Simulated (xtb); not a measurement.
# GFN2-xTB run of CH3F3Si (SMILES FC[SiH](F)F)

We compute a structure relaxation of CH3F3Si. 

Program for the calculation: xtb 6.7.1 later snapshot.

1 further run of the same task is left out (set aside as unsound or not needed).

## 1. Starting point

CH3F3Si: 8 atoms, total charge 0, spin state singlet. SMILES: `FC[SiH](F)F`. All atoms were displaced at random from a relaxed shape. The run starts from this shape.

Bond lengths: F1–C2 1.320 Å, C2–Si3 1.899 Å, Si3–F4 1.532 Å, Si3–F5 1.573 Å, C2–H6 1.161 Å, C2–H7 1.095 Å, Si3–H8 1.469 Å. Some angles: F1–C2–Si3 109.1°, C2–Si3–F4 104.2°, C2–Si3–F5 109.2°, F4–Si3–F5 102.6°, F1–C2–H6 99.9°, F1–C2–H7 109.1°, Si3–C2–H6 110.7°, Si3–C2–H7 113.2°, C2–Si3–H8 120.1°, F4–Si3–H8 112.0°.

## 2. A geometry optimisation at GFN2-xTB

The input, xcontrol:

```
$opt
   hessian=lindh
$end
```

The input, coord:

```
$coord
     -1.751870603834      3.062641335658      0.303622296444  f
      0.069220667945      1.528070338895      1.047512985403  c
     -0.000113383567     -1.441842135828     -0.966897268926  si
      1.413250579563     -3.410615504247      0.617789264663  f
      1.797261825348     -1.077691911613     -3.307304177014  f
     -0.612233469856      1.097307268786      3.087132186234  h
      1.877064959591      2.530097616478      0.962947741326  h
     -2.414087329687     -2.418131343594     -1.926859242975  h
$end
```

Started as:

```
$ xtb coord --gfn 2 --opt normal -c 0 --input xcontrol > xtb.out
```

What it wrote:

```text
* xtb version 6.7.1
[...]
          :  # basis functions                  29          :
[...]
          :  # electrons                        32          :
[...]
          :  Hamiltonian                  GFN2-xTB          :
[...]
          :  net charge                          0          :
          :  unpaired electrons                  0          :
[...]
   *** convergence criteria satisfied after 12 iterations ***
[...]
   *** GEOMETRY OPTIMIZATION CONVERGED AFTER 7 ITERATIONS ***
[...]
   *** convergence criteria satisfied after 3 iterations ***
[...]
         ::                     SUMMARY                     ::
         :::::::::::::::::::::::::::::::::::::::::::::::::::::
         :: total energy             -19.713866710572 Eh    ::
         :: gradient norm              0.000624015144 Eh/a0 ::
         :: HOMO-LUMO gap              6.401228872409 eV    ::
         ::.................................................::
         :: SCC energy               -19.802301048468 Eh    ::
         :: -> isotropic ES            0.051768719500 Eh    ::
         :: -> anisotropic ES         -0.000980799410 Eh    ::
         :: -> anisotropic XC         -0.005148762361 Eh    ::
         :: -> dispersion             -0.003618483847 Eh    ::
         :: repulsion energy           0.088434337896 Eh    ::
         :: add. restraining           0.000000000000 Eh    ::
         :: total charge               0.000000000000 e     ::
         :::::::::::::::::::::::::::::::::::::::::::::::::::::
[...]
        16        2.0000           -0.4389811             -11.9453 (HOMO)
        17                         -0.2037403              -5.5441 (LUMO)
[...]
     #   Z          covCN         q      C6AA      α(0)
     1   9          0.790    -0.268    11.958     4.085
     2   6          3.504     0.007    22.018     6.953
     3  14          3.215     0.632   132.051    24.037
     4   9          0.705    -0.250    11.778     4.052
     5   9          0.705    -0.234    11.600     4.022
     6   1          0.924     0.055     2.254     2.348
     7   1          0.924     0.067     2.117     2.276
     8   1          0.924    -0.010     3.235     2.813
[...]
molecular dipole:
                 x           y           z       tot (Debye)
 q only:       -0.191      -0.380       0.204
   full:       -0.205      -0.192       0.386       1.212
molecular quadrupole (traceless):
[...]
          | TOTAL ENERGY              -19.713866710572 Eh   |
          | GRADIENT NORM               0.000624015144 Eh/α |
          | HOMO-LUMO GAP               6.401228872409 eV   |
           -------------------------------------------------
[...]
```

Standard error:

```text
normal termination of xtb
```

It took 0.038 s on 1 thread of Arm Neoverse V2, shared host.

Step by step:

```
step  energy from the first frame kept (eV)
   0                                 0.0000
   1                                -0.2613
   2                                -0.3087
   3                                -0.3123
   4                                -0.3132
   5                                -0.3135
   6                                -0.3136
```

After the run. Bond lengths: F1–C2 1.381 Å, C2–Si3 1.906 Å, Si3–F4 1.599 Å, Si3–F5 1.595 Å, C2–H6 1.094 Å, C2–H7 1.095 Å, Si3–H8 1.438 Å. Some angles: F1–C2–Si3 111.4°, C2–Si3–F4 106.3°, C2–Si3–F5 109.6°, F4–Si3–F5 102.4°, F1–C2–H6 106.1°, F1–C2–H7 106.2°, Si3–C2–H6 112.2°, Si3–C2–H7 112.3°, C2–Si3–H8 117.7°, F4–Si3–H8 110.3°.

## 3. What came out

Level: GFN2-xTB.

| quantity | value |
| --- | --- |
| total energy at the end | -19.71387 Eh |
| dipole moment | 1.21 D |
| HOMO energy | -11.95 eV |
| LUMO energy | -5.54 eV |
| HOMO–LUMO gap | 6.40 eV |
| dispersion energy | -9.50 kJ/mol |
| mean polarisability (D4 model) | 50.6 bohr³ |

In words: At the final geometry: Bond lengths: F1–C2 1.381 Å, C2–Si3 1.906 Å, Si3–F4 1.599 Å, Si3–F5 1.595 Å, C2–H6 1.094 Å, C2–H7 1.095 Å, Si3–H8 1.438 Å. Some angles: F1–C2–Si3 111.4°, C2–Si3–F4 106.3°, C2–Si3–F5 109.6°, F4–Si3–F5 102.4°, F1–C2–H6 106.1°, F1–C2–H7 106.2°, Si3–C2–H6 112.2°, Si3–C2–H7 112.3°, C2–Si3–H8 117.7°, F4–Si3–H8 110.3°. The optimisation took 7 steps and changed the energy by -0.314 eV. Mulliken charges run from -0.27 on F1 to +0.63 on Si3.
